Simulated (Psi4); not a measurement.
# M06-2X/6-311+G(d,p) run of BCl2F (dichlorofluoroborane)

Aim: the vertical ionisation energy of BCl2F (dichlorofluoroborane) at M06-2X/6-311+G**, from 2 runs. 

Program for the calculation: Psi4 1.11.

## Step 1: The system as given

The species is BCl2F (4 atoms), meant as a singlet with charge 0. SMILES: `FB(Cl)Cl`. The coordinates come from a PBE0-D4/def2-TZVP relaxation.

Bond lengths: F1–B2 1.310 Å, B2–Cl3 1.739 Å, B2–Cl4 1.739 Å. Angles: F1–B2–Cl3 119.3°, F1–B2–Cl4 119.3°, Cl3–B2–Cl4 121.5°.

## Step 2: Energy and gradient at M06-2X/6-311+G(d,p)

bcl2f.json

```json
{
 "schema_name": "qcschema_input",
 "schema_version": 1,
 "molecule": {
  "schema_name": "qcschema_molecule",
  "schema_version": 2,
  "symbols": ["F", "B", "Cl", "Cl"],
  "geometry": [0.21612798, -2.20213565, -1.47623515, 0.01494773, -0.15233082, -0.1021208, -2.92820622, 0.70634183, 1.0798273, 2.69713051, 1.64810574, 0.49852865],
  "molecular_charge": 0,
  "molecular_multiplicity": 1,
  "fix_symmetry": "c1"
 },
 "driver": "gradient",
 "model": {
  "method": "m06-2x",
  "basis": "6-311+G**"
 },
 "keywords": {
  "reference": "rks",
  "puream": true,
  "e_convergence": 1e-09,
  "d_convergence": 1e-08,
  "scf_type": "pk",
  "dft_radial_points": 99,
  "dft_spherical_points": 590
 }
}
```

Run with:

```
$ psi4 --qcschema bcl2f.json -n 1 --memory 2200MB
```

stdout:

```text
[...]
  Running in c1 symmetry.
[...]
  Nuclear repulsion =  181.669072837694472
[...]
  Multiplicity = 1
[...]
  Nalpha       = 24
  Nbeta        = 24
[...]
    Number of basis functions: 104
[...]
   @RKS iter   1: -1045.17816974076072   -2.64443e-01   3.79277e-03 DIIS/ADIIS
[...]
   @RKS iter  10: -1045.22623318249452   -2.70575e-11   8.71919e-09 DIIS
[...]
    Orbital Energies [Eh]
    ---------------------
    Doubly Occupied:
       1A   -102.697532     2A   -102.697531     3A    -25.289689
       4A     -9.842015     5A     -9.841993     6A     -7.565565
       7A     -7.565563     8A     -7.561718     9A     -7.561716
      10A     -7.560554    11A     -7.560554    12A     -7.216118
      13A     -1.406819    14A     -0.984276    15A     -0.951607
      16A     -0.691569    17A     -0.613293    18A     -0.599689
      19A     -0.572134    20A     -0.479835    21A     -0.450910
      22A     -0.436575    23A     -0.414943    24A     -0.399534
[...]
  @RKS Final Energy: -1045.22623318249452
   => Energetics <=
    Nuclear Repulsion Energy =            181.6690728376944719
    One-Electron Energy =               -1804.5113240811417654
    Two-Electron Energy =                 611.3294608070622189
    DFT Exchange-Correlation Energy =     -33.7134427461096209
    Empirical Dispersion Energy =           0.0000000000000000
    VV10 Nonlocal Energy =                  0.0000000000000000
    Total Energy =                      -1045.2262331824945250
[...]
 Multipole Moments:
 ------------------------------------------------------------------------------------
     Multipole            Electronic (a.u.)      Nuclear  (a.u.)        Total (a.u.)
 ------------------------------------------------------------------------------------
 L = 1.  Multiply by 2.5417464519 to convert [e a0] to [Debye]
 Dipole X            :          0.0704204           -0.0786930           -0.0082726
 Dipole Y            :         -0.7175392            0.8018151            0.0842760
 Dipole Z            :         -0.4810216            0.5375133            0.0564917
 Magnitude           :                                                    0.1017948
[...]
  -Total Gradient:
     Atom            X                  Y                   Z
    ------   -----------------  -----------------  -----------------
       1       -0.000205143731     0.002095711283     0.001405127073
       2        0.000090219970    -0.000918253713    -0.000616464992
       3        0.001776338285    -0.000249883660    -0.000538776614
       4       -0.001671210426    -0.000827749817    -0.000182973462
[...]
```

The result, in JSON:

```text
{
 "driver": "gradient",
 "model": {
  "method": "m06-2x",
  "basis": "6-311+G**"
 },
 "success": true,
 "return_result": [-0.0002051437314279994, 0.0020957112831526126, 0.0014051270732132887, 9.021997001346137e-05, -0.0009182537130471707, -0.0006164649920574333, 0.001776338285060991, -0.00024988365954935893, -0.0005387766138394701, -0.0016712104263018474, -0.0008277498171950087, -0.00018297346223973207],
 "properties": {
  "calcinfo_nbasis": 104,
  "calcinfo_nmo": 104,
  "calcinfo_nalpha": 24,
  "calcinfo_nbeta": 24,
  "calcinfo_natom": 4,
  "nuclear_repulsion_energy": 181.66907283769447,
  "return_energy": -1045.2262331824945,
  "return_gradient": [-0.0002051437314279994, 0.0020957112831526126, 0.0014051270732132887, 9.021997001346137e-05, -0.0009182537130471707, -0.0006164649920574333, 0.001776338285060991, -0.00024988365954935893, -0.0005387766138394701, -0.0016712104263018474, -0.0008277498171950087, -0.00018297346223973207],
  "scf_one_electron_energy": -1804.5113240811418,
  "scf_two_electron_energy": 611.3294608070622,
  "scf_xc_energy": -33.71344274610962,
  "scf_dipole_moment": [-0.008272578536808517, 0.08427598398000358, 0.056491691759760654],
  "scf_total_energy": -1045.2262331824945,
  "scf_total_gradient": [-0.0002051437314279994, 0.0020957112831526126, 0.0014051270732132887, 9.021997001346137e-05, -0.0009182537130471707, -0.0006164649920574333, 0.001776338285060991, -0.00024988365954935893, -0.0005387766138394701, -0.0016712104263018474, -0.0008277498171950087, -0.00018297346223973207],
  "scf_iterations": 10
 }
}
```

Wall time 33 s (1 thread of Intel Xeon Platinum 8259CL at 2.50GHz (Skylake/Cascade Lake), shared host); peak memory 1.1 GiB.

## Step 3: The doublet cation: the energy at UM06-2X/6-311+G(d,p)

bcl2f.json

```json
{
 "schema_name": "qcschema_input",
 "schema_version": 1,
 "molecule": {
  "schema_name": "qcschema_molecule",
  "schema_version": 2,
  "symbols": ["F", "B", "Cl", "Cl"],
  "geometry": [0.21612798, -2.20213565, -1.47623515, 0.01494773, -0.15233082, -0.1021208, -2.92820622, 0.70634183, 1.0798273, 2.69713051, 1.64810574, 0.49852865],
  "molecular_charge": 1,
  "molecular_multiplicity": 2,
  "fix_symmetry": "c1"
 },
 "driver": "energy",
 "model": {
  "method": "m06-2x",
  "basis": "6-311+G**"
 },
 "keywords": {
  "reference": "uks",
  "puream": true,
  "e_convergence": 1e-09,
  "d_convergence": 1e-08,
  "scf_type": "pk",
  "dft_radial_points": 99,
  "dft_spherical_points": 590,
  "maxiter": 100
 }
}
```

Run with:

```
$ psi4 --qcschema bcl2f.json -n 1 --memory 2200MB
```

stdout:

```text
[...]
  Running in c1 symmetry.
[...]
  Nuclear repulsion =  181.669072837694472
[...]
  Multiplicity = 2
[...]
  Nalpha       = 24
  Nbeta        = 23
[...]
    Number of basis functions: 104
[...]
   @UKS iter   1: -1044.73304784556535    1.80679e-01   3.34721e-03 DIIS/ADIIS
[...]
   @UKS iter  14: -1044.77515502092206   -2.27374e-13   3.87710e-09 DIIS
[...]
   @S^2 Observed:                7.570375730E-01
[...]
    Orbital Energies [Eh]
    ---------------------
    Alpha Occupied:
       1A   -103.007908     2A   -103.007907     3A    -25.510907
       4A    -10.146512     5A    -10.146489     6A     -7.876031
       7A     -7.876030     8A     -7.867574     9A     -7.867573
      10A     -7.863663    11A     -7.863662    12A     -7.465980
      13A     -1.623257    14A     -1.273331    15A     -1.242691
      16A     -0.912939    17A     -0.846670    18A     -0.842052
      19A     -0.815294    20A     -0.736128    21A     -0.725321
      22A     -0.714183    23A     -0.698543    24A     -0.688237
    Alpha Virtual:
      25A     -0.241991    26A     -0.173673    27A     -0.139627
[...]
  @UKS Final Energy: -1044.77515502092206
   => Energetics <=
    Nuclear Repulsion Energy =            181.6690728376944719
    One-Electron Energy =               -1791.4050247632503670
    Two-Electron Energy =                 598.4897765092242707
    DFT Exchange-Correlation Energy =     -33.5289796045906101
    Empirical Dispersion Energy =           0.0000000000000000
    VV10 Nonlocal Energy =                  0.0000000000000000
    Total Energy =                      -1044.7751550209220568
[...]
 Multipole Moments:
 ------------------------------------------------------------------------------------
     Multipole            Electronic (a.u.)      Nuclear  (a.u.)        Total (a.u.)
 ------------------------------------------------------------------------------------
 L = 1.  Multiply by 2.5417464519 to convert [e a0] to [Debye]
 Dipole X            :          0.0227681           -0.0786930           -0.0559248
 Dipole Y            :         -0.2319926            0.8018151            0.5698225
 Dipole Z            :         -0.1555275            0.5375133            0.3819858
 Magnitude           :                                                    0.6882866
[...]
```

The result, in JSON:

```text
{
 "driver": "energy",
 "model": {
  "method": "m06-2x",
  "basis": "6-311+G**"
 },
 "success": true,
 "return_result": -1044.775155020922,
 "properties": {
  "calcinfo_nbasis": 104,
  "calcinfo_nmo": 104,
  "calcinfo_nalpha": 24,
  "calcinfo_nbeta": 23,
  "calcinfo_natom": 4,
  "nuclear_repulsion_energy": 181.66907283769447,
  "return_energy": -1044.775155020922,
  "scf_one_electron_energy": -1791.4050247632504,
  "scf_two_electron_energy": 598.4897765092243,
  "scf_xc_energy": -33.52897960459061,
  "scf_dipole_moment": [-0.05592482023835954, 0.5698225206805776, 0.38198582506803747],
  "scf_total_energy": -1044.775155020922,
  "scf_iterations": 14
 }
}
```

It took 47 s on 1 thread of Intel Xeon Platinum 8259CL at 2.50GHz (Skylake/Cascade Lake), shared host; peak memory 1.1 GiB.

## Step 4: Outcome

Level: M06-2X/6-311+G**.

| quantity | value |
| --- | --- |
| singlet BCl2F: total energy | -1045.22623 Eh |
| singlet BCl2F: dipole moment | 0.26 D |
| singlet BCl2F: HOMO energy | -10.87 eV |
| singlet BCl2F: LUMO energy | -0.19 eV |
| singlet BCl2F: HOMO–LUMO gap | 10.68 eV |
| singlet BCl2F: largest force on an atom | 0.130 eV/Å |
| doublet cation: total energy | -1044.77516 Eh |
| doublet cation: HOMO energy (highest over α and β) | -17.65 eV |
| doublet cation: LUMO energy (lowest over α and β) | -13.78 eV |
| doublet cation: ⟨S²⟩ | 0.757 |
| vertical ionisation energy (to the doublet cation) | 12.274 eV |

What this shows: Removing an electron at fixed nuclei costs 12.27 eV (283 kcal/mol). The negative HOMO energy of the first species, 10.87 eV, lies 1.40 eV below that difference.
